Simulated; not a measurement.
# Si: the cost of one run

Method: DFT PBE, scalar-relativistic, plane waves, PAW.

**1. The structure to begin with**

Symmetry: I2_13, No. 199, cubic system. The conventional cell has a = 7.557 Å, b = 7.557 Å, c = 7.557 Å, α = 90.00°, β = 90.00°, γ = 90.00°. Around Si (site symmetry 1) lie 4 Si at 2.13 to 2.34 Å.

Coordinates:

```cif
data_structure
_symmetry_space_group_name_H-M 'P 1'
_symmetry_Int_Tables_number 1
_cell_length_a 6.5445
_cell_length_b 6.5445
_cell_length_c 6.5445
_cell_angle_alpha 109.471
_cell_angle_beta 109.471
_cell_angle_gamma 109.471
_cell_volume 215.78
loop_
_atom_site_label
_atom_site_type_symbol
_atom_site_fract_x
_atom_site_fract_y
_atom_site_fract_z
_atom_site_occupancy
Si1 Si 0.23020 0.07768 0.61550 1
Si2 Si 0.84748 0.26980 0.88530 1
Si3 Si 0.61470 0.88450 0.96219 1
Si4 Si 0.42232 0.65252 0.53781 1
Si5 Si 0.26980 0.88530 0.84748 1
Si6 Si 0.88530 0.84748 0.26980 1
Si7 Si 0.65252 0.53781 0.42232 1
Si8 Si 0.61550 0.23020 0.07768 1
Si9 Si 0.53781 0.42232 0.65252 1
Si10 Si 0.88450 0.96219 0.61470 1
Si11 Si 0.07768 0.61550 0.23020 1
Si12 Si 0.96219 0.61470 0.88450 1
```

The cell is invented: 4-connected net of one element (I2_13, No. 199). The dimensions are guesses.

**2. The guess as it stands, on a coarse mesh**

The input, input.yaml:

```yaml
crystal:
  lattice:
    - [-3.77845543, 3.77845543, 3.77845543]
    - [3.77845543, -3.77845543, 3.77845543]
    - [3.77845543, 3.77845543, -3.77845543]
  atoms:
    - { symbol: Si, position: [0.230197, 0.07768101, 0.61549503] }
    - { symbol: Si, position: [0.847484, 0.269803, 0.88529803] }
    - { symbol: Si, position: [0.61470197, 0.88450497, 0.96218597] }
    - { symbol: Si, position: [0.42231899, 0.652516, 0.53781403] }
    - { symbol: Si, position: [0.269803, 0.88529803, 0.847484] }
    - { symbol: Si, position: [0.88529803, 0.847484, 0.269803] }
    - { symbol: Si, position: [0.652516, 0.53781403, 0.42231899] }
    - { symbol: Si, position: [0.61549503, 0.230197, 0.07768101] }
    - { symbol: Si, position: [0.53781403, 0.42231899, 0.652516] }
    - { symbol: Si, position: [0.88450497, 0.96218597, 0.61470197] }
    - { symbol: Si, position: [0.07768101, 0.61549503, 0.230197] }
    - { symbol: Si, position: [0.96218597, 0.61470197, 0.88450497] }
basis:
  ecutwfc: 420
kpoints:
  mp_grid: { grid: [4, 4, 4] }
hamiltonian:
  xc: pbe
scf:
  occupations: { method: gaussian, width: 0.1 }
  lower_state_search: "off"
output:
  forces: true
  stress: true
  eigenvalues: true
```

Run with:

```sh
$ dft run input.yaml --threads 1 --pin off --max-ram 2560MiB --backend cpu --events-out ev --progress --plain --runs-dir out
```

Q: Estimate wall time and peak memory on 1 thread of Arm Neoverse V1, shared host.

About 5.3 s, with a peak of 0.36 GiB.
